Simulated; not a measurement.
# GdBr3 (ReO3 type): the equilibrium volume, part 2 of 2

At what volume is GdBr3 (ReO3 type) free of pressure? The start comes from a prototype table, not from a measured structure.

DFT PBE+U (U_eff = 6 eV on Gd 4f), scalar-relativistic, plane waves, PAW. Earlier steps stand in the parts before.

## (5) Volume 45.369 Å³/atom (PBE+U, 4×4×4 mesh)

input.yaml

```yaml
crystal:
  lattice:
    - [5.6615911111, 0.0, 0.0]
    - [0.0, 5.6615911111, 0.0]
    - [0.0, 0.0, 5.6615911111]
  atoms:
    - { symbol: Gd, position: [0.0, 0.0, 0.0], spin: 7.7 }
    - { symbol: Br, position: [0.5, 0.0, 0.0] }
    - { symbol: Br, position: [0.0, 0.0, 0.5] }
    - { symbol: Br, position: [0.0, 0.5, 0.0] }
basis:
  ecutwfc: 420
  ecutrho_ratio: 4
kpoints:
  mp_grid: { grid: [4, 4, 4] }
hamiltonian:
  xc: pbe
  hubbard:
    sites:
      - { species: Gd, l: f, u_eff: 6.0, starting_ns: start.occupation_matrices }
    ns_hold: { iters: 6 }
scf:
  occupations: { method: gaussian, width: 0.05 }
  lower_state_search: "off"
output:
  forces: true
  stress: true
  eigenvalues: true
  populations: true
  hubbard: { sites: [{ species: Gd, l: f }] }
magnetization:
  spin_polarized: true
```

start.occupation_matrices holds the open shells' occupation matrices from the neighbouring geometry.

Run with:

```
$ dft run input.yaml --threads 2 --pin off --max-ram 2662MiB --backend cpu --events-out ev --progress --plain --runs-dir out
```

Log:

```text
Warning: RAYON_NUM_THREADS=2 ignored (pool sized by the plan → 2); use --threads N
Gd: projections on atomic orbitals take those of the free atom [Kr 4d10] 4f7 5s2 5p6 5d1 6s2, of charge +0.00 (hamiltonian.pseudopotentials.projection_atoms); the dataset's partial waves leave at most 2.5e-4 of an orbital's norm unspanned inside its sphere
Br: projections on atomic orbitals take those of the free atom [Ar 3d10] 4s2 4p5, of charge +0.00 (hamiltonian.pseudopotentials.projection_atoms); the dataset's partial waves leave at most 2.8e-6 of an orbital's norm unspanned inside its sphere
hamiltonian.hubbard.sites[].starting_ns: atoms 0 take their starting occupation matrices from start.occupation_matrices, whose run converged (SHA-256 )
Engine: dft, aarch64-unknown-linux-gnu
Pseudopotentials: kind: paw
Pseudopotential: Gd, paw, valence charge 18, recommended cutoff 420 eV (normal), Gd.paw
Pseudopotential: Br, paw, valence charge 7, recommended cutoff 420 eV (normal), Br.paw
Functional definition: PBE
  parameter kappa = 0.804
  parameter beta = 0.06672455060314922
  exchange = pbe_x(kappa = kappa, mu = beta*pi^2/3)
  correlation = pbe_c(beta = beta)
Crystal: 4 atoms, lattice volume = 181.474 Å³
Basis set: ecut = 420 eV, 3575 PW (Γ), exchange–correlation on 80×80×80 points (8 copies of the dense FFT grid, shifted against one another)
Bands: 29, of which v1, the nominal top of the filled ones, is band 20 counted from 1 (19 counted from 0)
Symmetry: 48 space group operations
Space group: Pm-3m (ITA 221), of the structure as read, at distance tolerance 5.7e-5 Å
Magnetic group: BNS 221.92 (UNI 1594), of the structure as read, at distance tolerance 5.7e-5 Å
k-points: 10 of 64
Non-local potential: Gd, projectors of the file, l = 0: 3, l = 1: 2, l = 2: 2, l = 3: 3
Non-local potential: Br, projectors of the file, l = 0: 2, l = 1: 2, l = 2: 2
PAW form: soft (Blöchl's): semilocal exchange-correlation on the pseudo side does not see the compensation charge
PAW one-centre angular grid: Gd, 590 points (default); XC on 64 Gauss nodes
PAW one-centre angular grid: Br, 110 points (default); XC on 64 Gauss nodes
Initial density: superposition of atomic densities (chi_scale 0.1, normalization cell, long waves kept (reshape's long-wave potential 0.01 eV rms))
Starting moments: Σ|m| = 7.7 μB on 1 of 4 sites
Initial wavefunctions: pseudopotential atomic-orbital guess
Functional: x = pbe(κ = 0.804, μ = 0.2195149727645171), c = pbe(β = 0.06672455060314922)
SCF iter   1: F=—  HF=-17690.231478 eV  |F-HF|=—  |Δ(HF+E_count)|=         —  Δρ=3.09e-1 (↑1.14e-1 ↓3.09e-1)  dr2=4.32e2  dr2_m=2.00e1  M=1.359 μB ∫|m|=1.785 μB  β_m=0.30  ethr=3.10e-3  ⟨swp⟩=6.7  Hψ=2619  notcnv=0
preconditioner: auto → Resta (q_TF=auto, 2.112 Å⁻¹)  ε∞=4.4  [insulator: Δε(μ)=0.059 eV  Ē_g=8.367 eV  σ=0.050 eV  W_gap=0.51  n_scr=26 (ndim 8)  ℏωp=15.3 eV  f_vac=0.239  D(μ)=11.37/eV (n_scr^D=122)  ε∞_Penn≈4.4]
spin=Collinear: Resta preconditioning applied to the charge; magnetization (m = ρ↑ − ρ↓) channel mixes plain (no charge-response kernel on spin).
SCF iter   2: F=—  HF=-17790.586519 eV  |F-HF|=—  |Δ(HF+E_count)|=    1.00e2  Δρ=3.97e-1 (↑3.97e-1 ↓2.01e-1)  dr2=6.89e2  dr2_m=1.79e1  M=1.213 μB ∫|m|=1.256 μB  β_m=0.30  ethr=3.10e-3  ⟨swp⟩=7.7  Hψ=2921  notcnv=0  defer=37
preconditioner: auto → none  [metal: Δε(μ)=0.019 eV  Ē_g=9.286 eV  σ=0.050 eV  W_gap=0.20  n_scr=26 (ndim 8)  ℏωp=13.8 eV  f_vac=0.213  D(μ)=3.55/eV (n_scr^D=18)]
SCF iter   3: F=—  HF=-17690.928471 eV  |F-HF|=—  |Δ(HF+E_count)|=    9.97e1  Δρ=1.85e-1 (↑1.12e-1 ↓1.85e-1)  dr2=1.30e1  dr2_m=3.62e1  M=7.000 μB ∫|m|=7.135 μB  β_m=1.00  ethr=3.10e-3  ⟨swp⟩=5.0  Hψ=1967  notcnv=0  defer=57
SCF iter   4: F=—  HF=-17680.249151 eV  |F-HF|=—  |Δ(HF+E_count)|=    1.07e1  Δρ=4.34e-2 (↑1.73e-2 ↓4.34e-2)  dr2=7.07e0  dr2_m=3.50e-1  M=7.000 μB ∫|m|=7.178 μB  β_m=1.00  ethr=3.10e-3  ⟨swp⟩=4.3  Hψ=1703  notcnv=0  defer=53
SCF iter   5: F=—  HF=-17683.208934 eV  |F-HF|=—  |Δ(HF+E_count)|=    2.96e0  Δρ=1.91e-2 (↑1.18e-2 ↓1.91e-2)  dr2=1.98e0  dr2_m=2.64e-2  M=7.000 μB ∫|m|=7.171 μB  β_m=0.30  ethr=3.10e-3  ⟨swp⟩=4.2  Hψ=1751  notcnv=0  defer=52
Mixer restart at iter 5: flushing history
spin-set hold released at iteration 5 (site moments contracting): the magnetisation degrees of freedom join the quasi-Newton model from the next iteration; the mixer history was flushed
SCF iter   6: F=—  HF=-17685.931794 eV  |F-HF|=—  |Δ(HF+E_count)|=    2.72e0  Δρ=9.05e-3 (↑4.25e-3 ↓9.05e-3)  dr2=1.65e-1  dr2_m=2.32e-2  M=7.000 μB ∫|m|=7.178 μB  β_m=0.65  ethr=3.10e-3  ⟨swp⟩=3.6  Hψ=1411  notcnv=0  defer=36
SCF iter   7: F=—  HF=-17689.834283 eV  |F-HF|=—  |Δ(HF+E_count)|=    3.90e0  Δρ=1.92e-2 (↑1.92e-2 ↓8.94e-3)  dr2=1.93e0  dr2_m=5.71e-2  M=7.000 μB ∫|m|=7.110 μB  β_m=0.65  ethr=4.22e-4  ⟨swp⟩=6.0  Hψ=2006  notcnv=0  defer=49
Mixer restart at iter 7: flushing history
SCF iter   8: F=—  HF=-17688.819708 eV  |F-HF|=—  |Δ(HF+E_count)|=         —  Δρ=1.40e-3 (↑1.40e-3 ↓6.60e-4)  dr2=3.04e-3  dr2_m=7.08e-4  M=7.000 μB ∫|m|=7.150 μB  β_m=0.65  ethr=4.22e-4  ⟨swp⟩=5.6  Hψ=2283  notcnv=0  defer=47
SCF iter   9: F=—  HF=-17688.820172 eV  |F-HF|=—  |Δ(HF+E_count)|=   4.64e-4  Δρ=3.51e-4 (↑1.66e-4 ↓3.51e-4)  dr2=1.50e-4  dr2_m=5.35e-5  M=7.000 μB ∫|m|=7.148 μB  β_m=0.69  ethr=7.78e-6  ⟨swp⟩=2.6  Hψ=1189  notcnv=0  defer=40
SCF iter  10: F=—  HF=-17688.820241 eV  |F-HF|=—  |Δ(HF+E_count)|=   6.87e-5  Δρ=3.02e-4 (↑3.02e-4 ↓1.04e-4)  dr2=1.81e-4  dr2_m=2.96e-5  M=7.000 μB ∫|m|=7.148 μB  β_m=0.67  ethr=3.84e-7  ⟨swp⟩=2.2  Hψ=1143  notcnv=0  defer=40
SCF iter  11: F=—  HF=-17688.820205 eV  |F-HF|=—  |Δ(HF+E_count)|=   3.53e-5  Δρ=5.94e-5 (↑4.73e-5 ↓5.94e-5)  dr2=4.27e-5  dr2_m=3.13e-7  M=7.000 μB ∫|m|=7.148 μB  β_m=0.55  ethr=3.84e-7  ⟨swp⟩=2.2  Hψ=980  notcnv=0  defer=40
SCF iter  12: F=—  HF=-17688.820188 eV  |F-HF|=—  |Δ(HF+E_count)|=   1.75e-5  Δρ=1.21e-5 (↑1.21e-5 ↓6.70e-6)  dr2=1.83e-7  dr2_m=1.25e-7  M=7.000 μB ∫|m|=7.148 μB  β_m=0.70  ethr=1.09e-7  ⟨swp⟩=2.6  Hψ=988  notcnv=0  defer=40
iter 13 met the thresholds in force, and the SCF goes on: an eigenvalue changes by 0.11 meV, over its tolerance of 0.07 meV (output.eigenvalues, Limitations)
SCF iter  13: F=-17688.820188 eV  HF=-17688.820188 eV  |F-HF|=8.48e-9  |Δ(HF+E_count)|=   4.56e-8  Δρ=2.19e-6 (↑7.70e-7 ↓2.19e-6)  dr2=1.13e-8  dr2_m=1.97e-9  M=7.000 μB ∫|m|=7.148 μB  β_m=0.69  ethr=2.56e-10  ⟨swp⟩=13.4  Hψ=3259  notcnv=0
SCF iter  14: F=-17688.820188 eV  HF=-17688.820188 eV  |F-HF|=6.26e-10  |Δ(HF+E_count)|=   1.31e-9  Δρ=5.53e-7 (↑2.00e-7 ↓5.53e-7)  dr2=7.69e-10  dr2_m=9.66e-11  M=7.000 μB ∫|m|=7.148 μB  ethr=2.91e-11  ⟨swp⟩=1.6  Hψ=1642  notcnv=0
SCF 1 converged in 14 iterations: F = -17688.820188 eV  dr2 = 7.69e-10
SCF converged after 14 iterations
an eigenvalue changed by more than its tolerance at an iteration that met the thresholds in force, so the SCF went on 1 time: the last check found none over its tolerance
Magnetization: 7.0000 μB (23.0000 up, 16.0000 down)
Absolute magnetization: 7.1474 μB (∫|ρ↑−ρ↓|, with the PAW one-centre terms)
Spin contamination: 0.0099 ħ² per cell (⟨S²⟩ above its minimum at these occupations)
Per-site moments (μB) at R_I (Å): [(6.985703912359148, 1.1677031666643751), (-0.021664859531496432, 1.1677031666643751), (-0.02166485953149754, 1.1677031666643751), (-0.021664859531496862, 1.1677031666643751)]
Free energy (F): -17688.820188 eV
Harris-Foulkes:  -17688.820188 eV  (|F-HF|=6.26e-10)
Internal energy: -17688.820188 eV  (E = F + TS)
E sigma→0 (E₀):  -17688.820188 eV
Fermi energy:    2.053467 eV
--- Per-component energies (eV) ---
  E_band       = -341.245229
  E_kinetic    = 801.659205
  E_local      = -4608.032784  (includes V_loc(G=0)·N_el)
  E_nonlocal   = 497.383081
  E_hartree    = 1844.467032
  E_xc         = -1027.174449
  E_vxc        = -563.804719  (∫ρ·V_xc dr)
  E_hubbard    = 0.122992  (on-site DFT+U / exact-exchange correction)
  E_vhub       = -20.866423  (the Hubbard potential's part of the band-sum identity)
  E_paw        = -13187.770685  (= ΣΔE_a)
  E_vpaw       = -136.516427  (= ΣTr[D̂ρ^β])
  E_aug_tail   = -0.000000  (compensation charges beyond the density's cutoff)
  E_ewald      = -2009.474579
  E_smearing   = -0.000000  (= −TS)
  E_closure    = 0.000000  (closes the sum)
  Σ components = -17688.820188   (vs F -17688.820188, Δ=0.00e0)
--- Specified on-site occupations, and those of the state reported ---
  electrons in the specified blocks: 7.0344 specified, 7.0375 found
  site 0 (l=f) ↓: largest change of an orbital's occupation 0.0008; electrons 0.0364 specified, 0.0394 found; spectral distance 0.0014
  site 0 (l=f) ↑: largest change of an orbital's occupation 0.0000; electrons 6.9981 specified, 6.9981 found; spectral distance 0.0001
--- Forces (eV/Å), atoms counted from 1 ---
  atom   1  Gd    -0.00000000     0.00000000    -0.00000000
  atom   2  Br     0.00000000    -0.00000000     0.00000000
  atom   3  Br     0.00000000    -0.00000000    -0.00000000
  atom   4  Br     0.00000000    -0.00000000     0.00000000
  max |Σ_I F_I| component: 1.47e-29 eV/Å
--- Stress (GPa, compression-positive) ---
        0.010751       0.000000       0.000000
        0.000000       0.010751       0.000000
        0.000000       0.000000       0.010751
  P = ⅓ Tr σ = 0.0108 GPa (0.108 kbar)
--- Band table (eV; the first three rows and the last of 20) ---
  k-point 0 ↑: bands = ["-44.0034", "-21.3334", "-21.3334", "-21.3334", "-12.7369", "-12.4439", "-12.4439", "-6.7077", "-6.7077", "-6.7077", "-6.6788", "-6.6788", "-6.6788", "-6.6721", "-1.3032", "-1.3032", "-1.3032", "0.0521", "0.0521", "0.0521", "0.1795", "0.1795", "0.1795", "3.5116", "3.5116", "3.5116", "4.7309", "4.7309", "5.2995"]
[... 3 lines left out ...]
Occupation matrices written to <dir>
--- Löwdin populations: 4 sites ---
  site symbol       q [e]    m [muB]
     0     Gd     17.3074     7.0698
     1     Br      7.2054    -0.0258
     2     Br      7.2054    -0.0258
     3     Br      7.2054    -0.0258
  spilling = 0.001957 (of n_electrons = 39.000000)
--- Occupation matrices: 1 shell (run DFT+U table (all-electron-ortho-atomic); ε = 6.20e-5) ---
  Gd0 f_4F: site group Oh (m-3m)
  Gd0 f_4F up     Tr n = 6.9981  λ = 1.000 1.000 1.000 1.000 1.000 1.000 1.000  [3× z3 0.33 (T1u 1.00) T1u(1.00) | 4× z(x2-y2) 0.25 (T2u 0.75) T2u(0.75)]
  Gd0 f_4F dn     Tr n = 0.0394  λ = 0.000 0.004 0.004 0.004 0.009 0.009 0.009  [xyz 1.00 (A2u 1.00) A2u(1.00) | 3× z(x2-y2) 0.33 (T2u 1.00) T2u(1.00) | 3× z3 0.33 (T1u 1.00) T1u(1.00)]
  specified occupation → Gd0 f_4F up: matrix, ‖Δ‖_F = 0.0001, Tr Δ = -0.0000, displaced = 0.0001, d_λ = 0.0001; orbital distance = 0.0000
  specified occupation → Gd0 f_4F dn: matrix, ‖Δ‖_F = 0.0014, Tr Δ = -0.0030, displaced = 0.0015, d_λ = 0.0014; orbital distance = 0.0000
  Tr n, λ and their labels are of the run-group-symmetrised matrices; stabiliser: 48 of 96 elements of G0×{1,Θ} (closed), max defect 4.1e-15 at τ = 1.3e-5
```

Run time: 7.9 s. Hardware: 2 threads of Arm Neoverse V2, shared host; peak memory 0.49 GiB.

Result: volume 45.369 Å³/atom, pressure 0.01 GPa, gap on the mesh 2.92 eV, spin moments in the atoms' spheres Gd 6.99 μB.

## (6) The same volume again

Edit input.yaml of step 5 so:

```diff
@@ -6,3 +6,3 @@
   atoms:
-    - { symbol: Gd, position: [0.0, 0.0, 0.0], spin: 7.7 }
+    - { symbol: Gd, position: [0.0, 0.0, 0.0], spin: 7.68 }
     - { symbol: Br, position: [0.5, 0.0, 0.0] }
@@ -17,6 +17,3 @@
   xc: pbe
-  hubbard:
-    sites:
-      - { species: Gd, l: f, u_eff: 6.0, starting_ns: start.occupation_matrices }
-    ns_hold: { iters: 6 }
+  hubbard: { sites: [{ species: Gd, l: f, u_eff: 6.0 }] }
 scf:
@@ -32 +29,7 @@
   spin_polarized: true
+checkpoint:
+  read: start.run
+  write: ck
+  compress: false
+  write_wavefunctions: false
+  write_every: 100000
```

start.run is the folder with the converged state of an earlier run on this cell.

Run with:

```
$ dft run input.yaml --threads 2 --pin off --max-ram 2662MiB --backend cpu --events-out ev --progress --plain --runs-dir out
```

Log:

```text
Warning: checkpoint.read: spin seed differs: saved a3ebab1df696…, current a4ca4ed3ad91…; the loaded state replaces the seed-built initial guess (but the starting_ns of a DFT+U solve that opens without the state's occupation matrices), so the run may converge into the producing seed's basin, or, where the symmetry group that follows from this deck's starting moments and starting_ns does not hold the saved magnetisation, lose that magnetisation at its first build. Where atoms have moved since the state was saved, this difference can also decide whether moments are moved with them. A self-consistent run of this deck without the state starts from its starting moments and, under a DFT+U term, its starting_ns
Warning: RAYON_NUM_THREADS=2 ignored (pool sized by the plan → 2); use --threads N
Gd: projections on atomic orbitals take those of the free atom [Kr 4d10] 4f7 5s2 5p6 5d1 6s2, of charge +0.00 (hamiltonian.pseudopotentials.projection_atoms); the dataset's partial waves leave at most 2.5e-4 of an orbital's norm unspanned inside its sphere
Br: projections on atomic orbitals take those of the free atom [Ar 3d10] 4s2 4p5, of charge +0.00 (hamiltonian.pseudopotentials.projection_atoms); the dataset's partial waves leave at most 2.8e-6 of an orbital's norm unspanned inside its sphere
[... 9 set-up lines as earlier in the session ...]
Crystal: 4 atoms, lattice volume = 181.474 Å³
Basis set: ecut = 420 eV, 3575 PW (Γ), exchange–correlation on 80×80×80 points (8 copies of the dense FFT grid, shifted against one another)
Bands: 29, of which v1, the nominal top of the filled ones, is band 20 counted from 1 (19 counted from 0)
[... 2 set-up lines as earlier in the session ...]
Magnetic group: BNS 221.92 (UNI 1594), of the structure as read, at distance tolerance 5.7e-5 Å
k-points: 10 of 64
[... 5 set-up lines as earlier in the session ...]
Initial density: read from a saved state, or passed on in memory by an earlier SCF of this step, an earlier step, the calling program or the single point that the run made first
Starting moments: Σ|m| = 7.68 μB on 1 of 4 sites; this step starts from the density that it was given
[... 2 set-up lines as earlier in the session ...]
iter 1 solved again at ethr=3.18e-7 eV; its pass at ethr=3.10e-3 eV (dr2=1.24e-4 eV) is discarded
SCF iter   1: F=—  HF=-17688.820190 eV  |F-HF|=—  |Δ(HF+E_count)|=         —  Δρ=5.21e-7 (↑4.69e-7 ↓5.21e-7)  dr2=1.48e-9  dr2_m=8.64e-11  M=7.000 μB ∫|m|=7.148 μB  β_m=0.30  ethr=3.18e-7  ⟨swp⟩=4.0  Hψ=4551  notcnv=0
eigensolver tolerance schedule: the retry pair's looser diagonalisation over-reported the residual by 84132.65 of it (diagonalisation noise at an unbounded share of the residual, at the tolerance the schedule requests for it); recorded, not acted on — ethr = c·dr2/N_el stays at c = 1.0e-1
preconditioner: auto → Resta (q_TF=auto, 2.112 Å⁻¹)  ε∞=3.5  [insulator: Δε(μ)=2.916 eV  Ē_g=9.767 eV  σ=0.050 eV  W_gap=1.00  n_scr=26 (ndim 8)  ℏωp=15.3 eV  f_vac=0.273  D(μ)=0.00/eV (n_scr^D=0)  ε∞_Penn≈3.5]
spin=Collinear: Resta preconditioning applied to the charge; magnetization (m = ρ↑ − ρ↓) channel mixes plain (no charge-response kernel on spin).
SCF iter   2: F=—  HF=-17688.820188 eV  |F-HF|=—  |Δ(HF+E_count)|=   2.36e-6  Δρ=4.16e-7 (↑1.73e-7 ↓4.16e-7)  dr2=3.03e-10  dr2_m=9.09e-11  M=7.000 μB ∫|m|=7.148 μB  β_m=0.30  ethr=3.79e-12  ⟨swp⟩=8.9  Hψ=2698  notcnv=0
SCF iter   3: F=-17688.820188 eV  HF=-17688.820188 eV  |F-HF|=3.64e-11  |Δ(HF+E_count)|=  1.09e-11  Δρ=2.96e-7 (↑1.30e-7 ↓2.96e-7)  dr2=1.17e-10  dr2_m=5.09e-11  M=7.000 μB ∫|m|=7.148 μB  ethr=1.00e-12  ⟨swp⟩=1.2  Hψ=1248  notcnv=0
SCF 1 converged in 3 iterations: F = -17688.820188 eV  dr2 = 1.17e-10
SCF converged after 3 iterations
Magnetization: 7.0000 μB (23.0000 up, 16.0000 down)
Absolute magnetization: 7.1474 μB (∫|ρ↑−ρ↓|, with the PAW one-centre terms)
Spin contamination: 0.0099 ħ² per cell (⟨S²⟩ above its minimum at these occupations)
Per-site moments (μB) at R_I (Å): [(6.985703667419309, 1.1677031666643751), (-0.021664692955961563, 1.1677031666643751), (-0.021664692955960515, 1.1677031666643751), (-0.021664692955959255, 1.1677031666643751)]
Free energy (F): -17688.820188 eV
Harris-Foulkes:  -17688.820188 eV  (|F-HF|=3.64e-11)
Internal energy: -17688.820188 eV  (E = F + TS)
E sigma→0 (E₀):  -17688.820188 eV
Fermi energy:    2.053466 eV
--- Per-component energies (eV) ---
  E_band       = -341.244923
  E_kinetic    = 801.659251
  E_local      = -4608.032311  (includes V_loc(G=0)·N_el)
  E_nonlocal   = 497.383180
  E_hartree    = 1844.466523
  E_xc         = -1027.174491
  E_vxc        = -563.804765  (∫ρ·V_xc dr)
  E_hubbard    = 0.122990  (on-site DFT+U / exact-exchange correction)
  E_vhub       = -20.866424  (the Hubbard potential's part of the band-sum identity)
  E_paw        = -13187.770751  (= ΣΔE_a)
  E_vpaw       = -136.516387  (= ΣTr[D̂ρ^β])
  E_aug_tail   = -0.000000  (compensation charges beyond the density's cutoff)
  E_ewald      = -2009.474579
  E_smearing   = -0.000000  (= −TS)
  E_closure    = -0.000000  (closes the sum)
  Σ components = -17688.820188   (vs F -17688.820188, Δ=0.00e0)
--- Forces (eV/Å), atoms counted from 1 ---
  atom   1  Gd    -0.00000000     0.00000000     0.00000000
  atom   2  Br    -0.00000000    -0.00000000     0.00000000
  atom   3  Br     0.00000000     0.00000000    -0.00000000
  atom   4  Br     0.00000000    -0.00000000     0.00000000
  max |Σ_I F_I| component: 9.79e-30 eV/Å
--- Stress (GPa, compression-positive) ---
        0.010746       0.000000       0.000000
       -0.000000       0.010746       0.000000
        0.000000       0.000000       0.010746
  P = ⅓ Tr σ = 0.0107 GPa (0.107 kbar)
--- Band table (eV; the first three rows and the last of 20) ---
  k-point 0 ↑: bands = ["-44.0034", "-21.3334", "-21.3334", "-21.3334", "-12.7369", "-12.4439", "-12.4439", "-6.7076", "-6.7076", "-6.7076", "-6.6788", "-6.6788", "-6.6788", "-6.6720", "-1.3032", "-1.3032", "-1.3032", "0.0521", "0.0521", "0.0521", "0.1795", "0.1795", "0.1795", "3.5116", "3.5116", "3.5116", "4.7309", "4.7309", "5.2995"]
  k-point 1 ↑: bands = ["-44.0034", "-21.3466", "-21.3332", "-21.3332", "-12.6799", "-12.4429", "-12.3931", "-6.7071", "-6.7071", "-6.6843", "-6.6790", "-6.6775", "-6.6775", "-6.6721", "-1.8497", "-1.2325", "-1.2325", "-0.2607", "-0.2056", "-0.2056", "0.0058", "0.1360", "0.1360", "3.5260", "4.1044", "4.1044", "4.7354", "5.1152", "6.5285"]
  k-point 2 ↑: bands = ["-44.0034", "-21.3598", "-21.3330", "-21.3330", "-12.6404", "-12.4419", "-12.3212", "-6.7066", "-6.7066", "-6.6791", "-6.6763", "-6.6763", "-6.6722", "-6.6558", "-2.4152", "-1.1203", "-1.1203", "-0.5031", "-0.5031", "-0.4593", "-0.0392", "0.1340", "0.1340", "3.5406", "4.7398", "4.7439", "4.7439", "5.2153", "7.9127"]
  k-point 9 ↓: bands = ["-40.9113", "-19.1609", "-19.1609", "-19.1609", "-12.2549", "-12.2549", "-12.2549", "-2.8569", "-1.9594", "-1.9594", "-1.2655", "-1.2655", "-1.2655", "0.5767", "0.5767", "0.5767", "4.5356", "4.5356", "4.5356", "4.5771", "4.5771", "4.5771", "4.6144", "6.4350", "6.4350", "6.4350", "7.4112", "8.2207", "8.2207"]
Occupation matrices written to <dir>
--- Löwdin populations: 4 sites ---
  site symbol       q [e]    m [muB]
     0     Gd     17.3074     7.0698
     1     Br      7.2054    -0.0258
     2     Br      7.2054    -0.0258
     3     Br      7.2054    -0.0258
  spilling = 0.001957 (of n_electrons = 39.000000)
--- Occupation matrices: 1 shell (run DFT+U table (all-electron-ortho-atomic); ε = 4.55e-5) ---
  Gd0 f_4F: site group Oh (m-3m)
  Gd0 f_4F up     Tr n = 6.9981  λ = 1.000 1.000 1.000 1.000 1.000 1.000 1.000  [3× z3 0.33 (T1u 1.00) T1u(1.00) | 4× z(x2-y2) 0.25 (T2u 0.75) T2u(0.75)]
  Gd0 f_4F dn     Tr n = 0.0394  λ = 0.000 0.004 0.004 0.004 0.009 0.009 0.009  [xyz 1.00 (A2u 1.00) A2u(1.00) | 3× z(x2-y2) 0.33 (T2u 1.00) T2u(1.00) | 3× z3 0.33 (T1u 1.00) T1u(1.00)]
  Tr n, λ and their labels are of the run-group-symmetrised matrices; stabiliser: 48 of 96 elements of G0×{1,Θ} (closed), max defect 4.0e-15 at τ = 9.7e-6
```

It took 3.5 s on 2 threads of Arm Neoverse V2, shared host; peak memory 0.48 GiB.

In short: volume 45.369 Å³/atom, pressure 0.01 GPa, gap on the mesh 2.92 eV, spin moments in the atoms' spheres Gd 6.99 μB.

## (7) The volume search in one table

```
step  level   mesh  relaxed  volume (Å³/atom)  pressure (GPa)
   2  PBE+U  3×3×3  nothing            48.677           -1.65
   3  PBE+U  4×4×4  nothing            48.677           -1.69
   4  PBE+U  4×4×4  nothing            48.127           -1.46
   5  PBE+U  4×4×4  nothing            45.369            0.01
   6  PBE+U  4×4×4  nothing            45.369            0.01
```

How the cell compares, before and after:

| cell as typed | before | after | change |
| --- | --- | --- | --- |
| a (Å) | 5.796 | 5.662 | -2.3 % |
| b (Å) | 5.796 | 5.662 | -2.3 % |
| c (Å) | 5.796 | 5.662 | -2.3 % |
| volume (Å³/atom) | 48.677 | 45.369 | -6.8 % |
| shortest distance (Å) | 2.898 | 2.831 | -2.3 % |
| space group | Pm-3m | Pm-3m | same |

## (8) What came out

The summary covers parts 1 to 2. Changes of volume or cell count from the first structure of part 1.

| quantity | value |
| --- | --- |
| volume | 45.369 Å³/atom |
| pressure | 0.01 GPa |
| conventional cell | a = 5.662 Å, b = 5.662 Å, c = 5.662 Å, α = 90.00°, β = 90.00°, γ = 90.00° |
| gap on the mesh | 2.92 eV |
| spin moments in spheres | Gd 6.99 μB |

**Reading.** Over the 5 runs shown the cell moved from 48.68 to 45.37 Å³/atom, a change of -6.8 %, where the pressure is zero within 0.01 GPa. Spin–orbit coupling is left out, though the cell holds Gd; it splits the 4f levels.
